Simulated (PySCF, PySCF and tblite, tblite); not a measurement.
**C7H10O3: conformers and averaged spectra**

Aim: find the conformers of C7H10O3 (`COC(=O)C1=COCCC1`), weigh them, and average their properties.

Computed with tblite 0.8.0 (tight binding) and PySCF 2.14.0 (DFT, with response routines of our own); each step states its level. Atoms count from 0 throughout.

### Step 1. The molecule as given

20 atoms, charge 0, multiplicity 1; geometry from: MMFF94s geometry.

Bonds of the start (Å): C0–H10 1.09, C0–H11 1.09, C0–H12 1.08, C0–O1 1.44, C2–C4 1.49, C2–O3 1.21, C4–C5 1.34, C4–C9 1.50, C5–H13 1.09, C5–O6 1.37, C7–C8 1.51, C7–H14 1.10, C7–H15 1.09, C8–C9 1.52, C8–H16 1.10, C8–H17 1.10, C9–H18 1.10, C9–H19 1.10, O1–C2 1.36, O6–C7 1.43.

### Step 2. GFN2-xTB relaxation, conformer 1

What the job is given:

```
{"job": {"xc": "GFN2-xTB", "basis": "xTB", "kind": "relax"}, "charge": 0, "multiplicity": 1}
C      3.527200     0.353100     0.029900
O      2.092800     0.484000    -0.051400
C      1.445500    -0.703300     0.081700
O      1.956500    -1.786400     0.223000
C     -0.026600    -0.471700    -0.008700
C     -0.831500    -1.546600    -0.052100
O     -2.194200    -1.516800    -0.153300
C     -2.739000    -0.238800    -0.495700
C     -2.081500     0.896300     0.260800
C     -0.590400     0.917300    -0.022700
H      3.816500    -0.053300     0.999300
H      3.947200     1.351700    -0.072100
H      3.886300    -0.268400    -0.776200
H     -0.471300    -2.571000     0.014300
H     -3.818900    -0.266100    -0.269500
H     -2.648200    -0.103900    -1.571400
H     -2.537000     1.862200    -0.010500
H     -2.243400     0.748700     1.336500
H     -0.404300     1.373600    -1.003700
H     -0.091000     1.550100     0.730200
```

Command:

```sh
> OMP_NUM_THREADS=1 python ens_run.py task.json out
```

One launch serves the whole session.

Output:

```text
step      E/eV     max force
  0    -878.60963    1.331
  1    -878.67469    0.808
  2    -878.68673    0.561
  3    -878.69581    0.230
  4    -878.70351    0.204
  5    -878.70803    0.203
  6    -878.71099    0.110
  7    -878.71240    0.072
  8    -878.71349    0.084
  9    -878.71447    0.081
 10    -878.71533    0.062
 11    -878.71611    0.057
 12    -878.71683    0.063
 13    -878.71750    0.063
 14    -878.71809    0.049
 15    -878.71858    0.043
 16    -878.71899    0.043
 17    -878.71936    0.046
 18    -878.71973    0.052
 19    -878.72017    0.050
 20    -878.72067    0.052
 21    -878.72123    0.056
 22    -878.72177    0.048
 23    -878.72223    0.051
 24    -878.72260    0.039
 25    -878.72260    0.039
 26    -878.72274    0.034
 27    -878.72297    0.055
 28    -878.72305    0.047
 29    -878.72313    0.040
 30    -878.72324    0.019
 31    -878.72328    0.020
 32    -878.72334    0.021
 33    -878.72338    0.016
 34    -878.72343    0.019
 35    -878.72351    0.022
 36    -878.72359    0.023
 37    -878.72367    0.025
 38    -878.72376    0.025
 39    -878.72385    0.026
 40    -878.72393    0.025
 41    -878.72401    0.020
 42    -878.72409    0.019
 43    -878.72420    0.029
 44    -878.72437    0.040
 45    -878.72458    0.040
 46    -878.72480    0.041
 47    -878.72503    0.038
 48    -878.72530    0.057
 49    -878.72561    0.062
 50    -878.72591    0.048
 51    -878.72609    0.027
 52    -878.72620    0.022
 53    -878.72627    0.018
 54    -878.72633    0.017
 55    -878.72637    0.013
 56    -878.72640    0.013
 57    -878.72643    0.013
 58    -878.72646    0.015
 59    -878.72648    0.012
 60    -878.72650    0.014
 61    -878.72651    0.011
 62    -878.72652    0.007
 63    -878.72653    0.007
 64    -878.72654    0.011
 65    -878.72656    0.013
 66    -878.72657    0.011
 67    -878.72659    0.013
 68    -878.72661    0.013
 69    -878.72663    0.012
 70    -878.72664    0.012
 71    -878.72666    0.009
 72    -878.72667    0.008
 73    -878.72668    0.007
 74    -878.72669    0.005
 75    -878.72669    0.006
 76    -878.72670    0.005
 77    -878.72670    0.003
```

Gain 0.117 eV; displacement 0.11 Å root mean square.

**GFN2-xTB relaxation, conformer 2**

What the job is given:

```
{"job": {"xc": "GFN2-xTB", "basis": "xTB", "kind": "relax"}, "charge": 0, "multiplicity": 1}
C      3.677000    -0.126500     0.307400
O      2.296000    -0.521400     0.215000
C      1.428600     0.501400     0.251600
O      1.714300     1.695900     0.325500
C      0.014300     0.027200     0.166800
C     -0.304000    -1.274600     0.083600
O     -1.569700    -1.784400     0.013900
C     -2.607900    -0.843100     0.308700
C     -2.372100     0.497500    -0.358700
C     -1.053400     1.083600     0.120300
H      3.855000     0.396000     1.250100
H      3.931800     0.504400    -0.543400
H      4.283400    -1.022500     0.290100
H      0.426600    -2.083100     0.052700
H     -2.702800    -0.732600     1.394900
H     -3.555500    -1.280100    -0.044000
H     -2.337900     0.369200    -1.445100
H     -3.198800     1.186300    -0.139700
H     -0.765300     1.905800    -0.550300
H     -1.164700     1.511900     1.125800
```

Output:

```text
step      E/eV     max force
  0    -878.59677    1.836
  1    -878.64909    1.722
  2    -878.67260    0.367
  3    -878.68215    0.260
  4    -878.69371    0.279
  5    -878.69849    0.200
  6    -878.70189    0.093
  7    -878.70305    0.079
  8    -878.70398    0.075
  9    -878.70485    0.060
 10    -878.70567    0.063
 11    -878.70645    0.073
 12    -878.70720    0.065
 13    -878.70786    0.060
 14    -878.70843    0.054
 15    -878.70889    0.051
 16    -878.70925    0.043
 17    -878.70956    0.046
 18    -878.70989    0.046
 19    -878.71030    0.047
 20    -878.71074    0.055
 21    -878.71116    0.057
 22    -878.71157    0.054
 23    -878.71207    0.056
 24    -878.71265    0.055
 25    -878.71312    0.051
 26    -878.71339    0.035
 27    -878.71339    0.035
 28    -878.71348    0.032
 29    -878.71374    0.049
 30    -878.71381    0.047
 31    -878.71389    0.032
 32    -878.71404    0.024
 33    -878.71409    0.028
 34    -878.71418    0.029
 35    -878.71425    0.017
 36    -878.71432    0.017
 37    -878.71439    0.020
 38    -878.71444    0.018
 39    -878.71449    0.014
 40    -878.71454    0.016
 41    -878.71460    0.020
 42    -878.71466    0.020
 43    -878.71471    0.017
 44    -878.71477    0.019
 45    -878.71485    0.025
 46    -878.71497    0.030
 47    -878.71510    0.027
 48    -878.71521    0.022
 49    -878.71530    0.021
 50    -878.71538    0.021
 51    -878.71545    0.017
 52    -878.71550    0.016
 53    -878.71554    0.013
 54    -878.71557    0.013
 55    -878.71559    0.013
 56    -878.71562    0.011
 57    -878.71564    0.008
 58    -878.71565    0.009
 59    -878.71567    0.007
 60    -878.71568    0.009
 61    -878.71569    0.008
 62    -878.71570    0.006
 63    -878.71570    0.005
 64    -878.71571    0.006
 65    -878.71571    0.007
 66    -878.71572    0.008
 67    -878.71573    0.011
 68    -878.71574    0.011
 69    -878.71576    0.008
 70    -878.71577    0.009
 71    -878.71579    0.008
 72    -878.71580    0.009
 73    -878.71581    0.008
 74    -878.71582    0.006
 75    -878.71583    0.006
 76    -878.71584    0.004
 77    -878.71584    0.005
 78    -878.71585    0.005
 79    -878.71585    0.005
 80    -878.71586    0.005
 81    -878.71586    0.007
 82    -878.71587    0.009
 83    -878.71587    0.010
 84    -878.71589    0.009
 85    -878.71590    0.008
 86    -878.71591    0.007
 87    -878.71592    0.008
 88    -878.71593    0.010
 89    -878.71595    0.011
 90    -878.71596    0.007
 91    -878.71596    0.007
 92    -878.71597    0.008
 93    -878.71598    0.009
 94    -878.71599    0.009
 95    -878.71600    0.007
 96    -878.71600    0.004
 97    -878.71601    0.004
 98    -878.71601    0.007
 99    -878.71601    0.002
```

Relaxing gained 0.119 eV and moved the atoms by 0.09 Å on average (rms).

### Step 3. Shieldings, conformer 1: PBE0/6-31G*

What the job is given:

```
{"job": {"xc": "PBE0", "basis": "6-31G*", "kind": "nmr", "pop": true}, "charge": 0, "multiplicity": 1}
C      3.517401     0.345991     0.114665
O      2.108294     0.478435     0.028063
C      1.413400    -0.677966     0.025269
O      1.947698    -1.761665     0.088020
C     -0.029543    -0.454472    -0.072006
C     -0.844240    -1.522802    -0.063063
O     -2.174772    -1.505078    -0.171816
C     -2.756296    -0.239170    -0.455401
C     -2.056168     0.893820     0.286906
C     -0.589668     0.940345    -0.138188
H      3.799106    -0.098851     1.071588
H      3.923999     1.350429     0.026683
H      3.889384    -0.292759    -0.689176
H     -0.451106    -2.525030     0.040864
H     -3.804981    -0.326655    -0.161837
H     -2.703680    -0.065630    -1.537798
H     -2.558299     1.836162     0.069994
H     -2.120293     0.703663     1.359930
H     -0.497212     1.335737    -1.153539
H     -0.018173     1.596175     0.519231
```

Output:

```text
coarse grid: 17064 points
cycle   1  E = -497.7732494113  dE =  1.777e+00  |g| = 9.512e-01  |ddm| = 4.323e+00
cycle   2  E = -497.4372250570  dE =  3.360e-01  |g| = 1.632e+00  |ddm| = 2.210e+00
cycle   3  E = -497.9340176046  dE = -4.968e-01  |g| = 2.911e-01  |ddm| = 1.604e+00
cycle   4  E = -497.9501855779  dE = -1.617e-02  |g| = 9.320e-02  |ddm| = 3.167e-01
cycle   5  E = -497.9517478861  dE = -1.562e-03  |g| = 2.345e-02  |ddm| = 8.185e-02
cycle   6  E = -497.9518719595  dE = -1.241e-04  |g| = 6.117e-03  |ddm| = 2.881e-02
cycle   7  E = -497.9518799039  dE = -7.944e-06  |g| = 1.821e-03  |ddm| = 7.600e-03
final grid: 165800 points
cycle   8  E = -497.8635881200  dE = -2.518e-05  |g| = 1.382e-02  |ddm| = 3.356e-02
cycle   9  E = -497.8635390362  dE =  4.908e-05  |g| = 2.115e-02  |ddm| = 2.886e-02
cycle  10  E = -497.8636271097  dE = -8.807e-05  |g| = 2.813e-03  |ddm| = 1.830e-02
cycle  11  E = -497.8636286983  dE = -1.589e-06  |g| = 5.160e-04  |ddm| = 2.521e-03
cycle  12  E = -497.8636287498  dE = -5.144e-08  |g| = 1.583e-04  |ddm| = 5.677e-04
cycle  13  E = -497.8636287549  dE = -5.086e-09  |g| = 4.113e-05  |ddm| = 1.710e-04
cycle  14  E = -497.8636287552  dE = -3.251e-10  |g| = 1.732e-05  |ddm| = 5.667e-05
converged SCF energy = -497.8636287552

GIAO shielding tensors (ppm)
atom      isotropic    diamagn.    paramagn.     s11        s22        s33       span
  0 C      146.016     240.752     -94.735    118.295    133.250    186.504     68.210
  1 O      178.681     398.095    -219.414     23.008    254.915    258.120    235.112
  2 C       38.403     247.749    -209.346    -45.552     68.804     91.957    137.509
  3 O       -8.295     400.727    -409.022   -233.100   -138.893    347.108    580.209
  4 C       95.202     255.066    -159.864     23.036     99.098    163.471    140.436
  5 C       45.435     255.131    -209.696    -49.976     60.343    125.938    175.913
  6 O      215.351     391.462    -176.110    107.686    193.971    344.398    236.712
  7 C      132.120     242.483    -110.363    109.285    121.391    165.683     56.398
  8 C      173.928     246.475     -72.547    167.956    171.544    182.284     14.328
  9 C      174.471     248.955     -74.485    165.389    175.406    182.617     17.228
 10 H       28.640      27.081       1.559     24.666     26.540     34.712     10.046
 11 H       28.910      27.852       1.058     25.128     27.666     33.937      8.808
 12 H       28.382      26.948       1.434     24.573     26.414     34.160      9.587
 13 H       24.657      30.165      -5.508     21.284     25.033     27.654      6.370
 14 H       28.026      28.640      -0.614     23.442     27.883     32.753      9.311
 15 H       28.380      29.215      -0.835     23.904     27.665     33.571      9.666
 16 H       30.806      29.936       0.870     26.241     29.183     36.994     10.753
 17 H       30.580      30.565       0.015     26.453     29.032     36.256      9.803
 18 H       30.267      32.024      -1.757     26.083     28.863     35.856      9.773
 19 H       30.001      32.207      -2.206     23.958     30.304     35.741     11.783
```

Wall time 24 s (1 thread of Arm Neoverse V2, shared host); peak memory 0.76 GiB.

This run: HOMO -6.46 eV, LUMO -0.28 eV; dipole 3.05 D.

### Step 4. Shieldings, conformer 2: PBE0/6-31G*

What the job is given:

```
{"job": {"xc": "PBE0", "basis": "6-31G*", "kind": "nmr", "pop": false}, "charge": 0, "multiplicity": 1}
C      3.652766    -0.130436     0.290718
O      2.287870    -0.519368     0.272151
C      1.397776     0.494572     0.218591
O      1.733196     1.656185     0.194484
C      0.006932     0.037502     0.195298
C     -0.316288    -1.262287     0.111480
O     -1.555975    -1.765082     0.088508
C     -2.613403    -0.837092     0.291932
C     -2.341208     0.502709    -0.383805
C     -1.063519     1.096739     0.201159
H      3.868305     0.458845     1.184672
H      3.889450     0.471350    -0.589347
H      4.230342    -1.051260     0.291827
H      0.431932    -2.038992     0.045004
H     -2.746471    -0.690318     1.371319
H     -3.506554    -1.320097    -0.111561
H     -2.213921     0.339066    -1.455542
H     -3.191183     1.166844    -0.231190
H     -0.718378     1.951747    -0.381763
H     -1.236815     1.450051     1.221467
```

Output:

```text
coarse grid: 17064 points
cycle   1  E = -497.7742829148  dE =  1.770e+00  |g| = 9.492e-01  |ddm| = 4.327e+00
cycle   2  E = -497.4307319202  dE =  3.436e-01  |g| = 1.639e+00  |ddm| = 2.127e+00
cycle   3  E = -497.9343870454  dE = -5.037e-01  |g| = 2.928e-01  |ddm| = 1.545e+00
cycle   4  E = -497.9508145293  dE = -1.643e-02  |g| = 9.022e-02  |ddm| = 3.157e-01
cycle   5  E = -497.9521648220  dE = -1.350e-03  |g| = 2.560e-02  |ddm| = 7.607e-02
cycle   6  E = -497.9522990824  dE = -1.343e-04  |g| = 9.826e-03  |ddm| = 3.337e-02
cycle   7  E = -497.9523204831  dE = -2.140e-05  |g| = 3.025e-03  |ddm| = 1.161e-02
cycle   8  E = -497.9523224996  dE = -2.016e-06  |g| = 7.844e-04  |ddm| = 3.350e-03
final grid: 165800 points
cycle   9  E = -497.8639118000  dE = -2.303e-05  |g| = 1.410e-02  |ddm| = 3.012e-02
cycle  10  E = -497.8638592949  dE =  5.251e-05  |g| = 2.174e-02  |ddm| = 2.866e-02
cycle  11  E = -497.8639522202  dE = -9.293e-05  |g| = 2.866e-03  |ddm| = 1.835e-02
cycle  12  E = -497.8639538840  dE = -1.664e-06  |g| = 4.770e-04  |ddm| = 2.484e-03
cycle  13  E = -497.8639539259  dE = -4.191e-08  |g| = 1.501e-04  |ddm| = 5.137e-04
cycle  14  E = -497.8639539298  dE = -3.870e-09  |g| = 5.857e-05  |ddm| = 1.720e-04
cycle  15  E = -497.8639539304  dE = -6.746e-10  |g| = 2.543e-05  |ddm| = 8.144e-05
converged SCF energy = -497.8639539304

GIAO shielding tensors (ppm)
atom      isotropic    diamagn.    paramagn.     s11        s22        s33       span
  0 C      146.061     240.815     -94.754    118.676    133.146    186.360     67.684
  1 O      192.027     398.048    -206.020     29.495    258.019    288.569    259.074
  2 C       39.077     249.172    -210.095    -44.202     69.203     92.231    136.433
  3 O      -38.390     400.495    -438.885   -306.274   -150.912    342.016    648.290
  4 C       94.302     254.722    -160.419     25.922     95.548    161.437    135.516
  5 C       46.546     256.595    -210.050    -46.484     60.565    125.556    172.039
  6 O      216.252     392.105    -175.853    113.291    194.372    341.094    227.803
  7 C      132.202     241.392    -109.189    109.527    121.621    165.459     55.931
  8 C      173.849     246.355     -72.506    167.947    171.185    182.413     14.466
  9 C      174.519     247.762     -73.244    165.037    174.711    183.807     18.770
 10 H       28.553      26.890       1.663     24.611     26.553     34.496      9.886
 11 H       28.437      27.126       1.311     24.576     26.530     34.205      9.629
 12 H       28.928      27.665       1.262     25.168     27.546     34.068      8.900
 13 H       24.805      31.500      -6.695     20.897     25.168     28.350      7.453
 14 H       28.401      28.957      -0.555     23.877     27.695     33.633      9.756
 15 H       28.041      28.531      -0.490     23.466     27.936     32.720      9.254
 16 H       30.612      30.324       0.288     26.616     28.901     36.318      9.701
 17 H       30.751      29.557       1.194     26.184     29.033     37.036     10.852
 18 H       29.786      31.439      -1.653     24.092     29.760     35.505     11.413
 19 H       30.322      31.231      -0.909     26.218     28.483     36.265     10.047
```

Wall time 22 s (1 thread of Arm Neoverse V2, shared host); peak memory 0.78 GiB.

In short: HOMO -6.50 eV, LUMO -0.30 eV; dipole 1.70 D.

### Step 5. Averages: properties at PBE0/6-31G*

What the job is given:

```
{"job": {"study": "conf", "smiles": "COC(=O)C1=COCCC1", "search": {"seed": 9592, "n_embed": 150, "ff_keep": 22, "window": 3.0, "nmax": 10, "temps": [150, 200, 250, 298.15, 400], "t_ref": 298.15, "order": 0.002}, "level": {"nmr": {"xc": "PBE0", "basis": "6-31G*"}}, "kind": "conf"}, "charge": 0, "multiplicity": 1}
C      3.652766    -0.130436     0.290718
O      2.287870    -0.519368     0.272151
C      1.397776     0.494572     0.218591
O      1.733196     1.656185     0.194484
C      0.006932     0.037502     0.195298
C     -0.316288    -1.262287     0.111480
O     -1.555975    -1.765082     0.088508
C     -2.613403    -0.837092     0.291932
C     -2.341208     0.502709    -0.383805
C     -1.063519     1.096739     0.201159
H      3.868305     0.458845     1.184672
H      3.889450     0.471350    -0.589347
H      4.230342    -1.051260     0.291827
H      0.431932    -2.038992     0.045004
H     -2.746471    -0.690318     1.371319
H     -3.506554    -1.320097    -0.111561
H     -2.213921     0.339066    -1.455542
H     -3.191183     1.166844    -0.231190
H     -0.718378     1.951747    -0.381763
H     -1.236815     1.450051     1.221467
```

Output:

```text
conformer  sym    E(xTB)   E(DFT)   G(298.15 K)  weight  dipole/D
    1     C1      0.000    0.192    0.284   0.3824    3.051
    2     C1      0.247    0.000    0.000   0.6176    1.704

mean shielding (ppm) by class
class atoms           150 K      200 K      250 K   298.15 K      400 K
  0 C  0            146.048    146.046    146.045    146.044    146.043
  1 O  1            188.145     187.55    187.173    186.924    186.589
  2 C  2             38.881     38.851     38.832      38.82     38.803
  3 O  3            -29.635    -28.293    -27.444    -26.881    -26.126
  4 C  4             94.564     94.604      94.63     94.646     94.669
  5 C  5             46.222     46.173     46.142     46.121     46.093
  6 O  6             215.99     215.95    215.925    215.908    215.885
  7 C  7            132.178    132.175    132.172    132.171    132.169
  8 C  8            173.872    173.875    173.877    173.879    173.881
  9 C  9            174.505    174.502    174.501      174.5    174.499
 10 H  10,11,12      28.641     28.641     28.641     28.641     28.641
 11 H  13            24.762     24.755     24.751     24.748     24.745
 12 H  14,15         28.216     28.215     28.214     28.214     28.214
 13 H  16,17         30.685     30.685     30.685     30.686     30.686
 14 H  18,19         30.077     30.081     30.083     30.085     30.087
```

The search (ETKDG and KDG, MMFF94s, GFN2-xTB) embedded 150 structures, kept 2 distinct ones after the force field and 2 after xTB; 2 were carried on (window 3.0 kcal/mol at the search's own energies). Energies: PBE0/6-31G* with D3(BJ).

Conformer by conformer (298 K):

```
no.  group  mirror pair  ΔE xTB  ΔE DFT    ΔG  weight (%)  μ (D)  C0–O1–C2–O3 (°)  O1–C2–C4–C9 (°)     A, B, C (GHz)
  1     C1          yes    0.00    0.19  0.28        38.2   3.05                0               -1  3.22, 0.81, 0.66
  2     C1          yes    0.25    0.00  0.00        61.8   1.70                0              177  3.18, 0.81, 0.66
```

Energies in kcal/mol. ΔG holds xTB vibrations and rotation, symmetry numbers and mirror pairs.

Weights (%) by temperature:

```
no.  150 K  200 K  250 K  298 K  400 K
  2   70.9   66.5   63.6   61.8   59.2
  1   29.1   33.6   36.4   38.2   40.8
```

How the weights hang on the way they are made:

```
                      scheme    2   1  mean μ (D)
             DFT free energy   62  38        2.22
DFT energy, symmetry counted   58  42        2.27
            DFT energy alone   58  42        2.27
xTB energy, symmetry counted   40  60        2.52
             xTB free energy   44  56        2.46
       lowest conformer only  100   0        1.70
               equal weights   50  50        2.38
```

Shifts against references run at the same level (¹H TMS 32.41, ¹³C TMS 196.4, ¹⁷O H2O 326.0 ppm of shielding), by class of atoms, at 298 K:

```
        atoms                                    environment  no. 2  no. 1  average
           C2                          ester carbonyl carbon  157.3  158.0    157.6
           C5                   alkene carbon bearing oxygen  149.8  151.0    150.3
           C4  β carbon of an enol-ether or enamine type C=C  102.1  101.2    101.7
           C7                            sp3 CH2 bonded to O   64.2   64.3     64.2
           C0                      methyl carbon bonded to O   50.3   50.4     50.3
           C8                              sp3 CH2 in a ring   22.5   22.5     22.5
           C9                                allylic sp3 CH2   21.9   21.9     21.9
          H13    hydrogen on an alkene carbon bearing oxygen   7.61   7.75     7.66
     H14, H15             hydrogen on an sp3 CH2 bonded to O   4.19   4.21     4.20
H10, H11, H12        hydrogen on a methyl carbon bonded to O   3.77   3.77     3.77
     H18, H19                 hydrogen on an allylic sp3 CH2   2.36   2.28     2.33
     H16, H17               hydrogen on an sp3 CH2 in a ring   1.73   1.72     1.73
           O3                          ester carbonyl oxygen  364.3  334.3    352.8
           O1                            ester alkoxy oxygen  133.9  147.3    139.0
           O6                                   ether oxygen  109.7  110.6    110.0
```

Effective distances for nuclear Overhauser effects, ⟨r⁻⁶⟩^(−1/6) over all pairs of two classes (Å): H16···H18 2.57; H14···H16 2.58; H14···H18 3.18; H13···H14 3.83.

### Step 6. Results

| quantity | value |
| --- | --- |
| conformers | 2; the first in weight is no. 2 (C1), 62 % at 298 K |
| root-mean-square dipole | 2.31 D |
| averaged ¹³C shifts (PBE0/6-31G*) | 157.6, 150.3, 101.7, 64.2, 50.3, 22.5, 21.9 ppm |
| averaged ¹H shifts (PBE0/6-31G*) | 7.66, 4.20, 3.77, 2.33, 1.73 ppm |

In words: Conformer 2 leads with 62 % at 298 K, and its share goes from 71 % at 150 K to 59 % at 400 K. xTB puts no. 1 lowest, DFT no. 2. Among conformers over 5 %, H13 differs by 0.15 ppm, while the average moves by 0.02 ppm from 150 to 400 K.
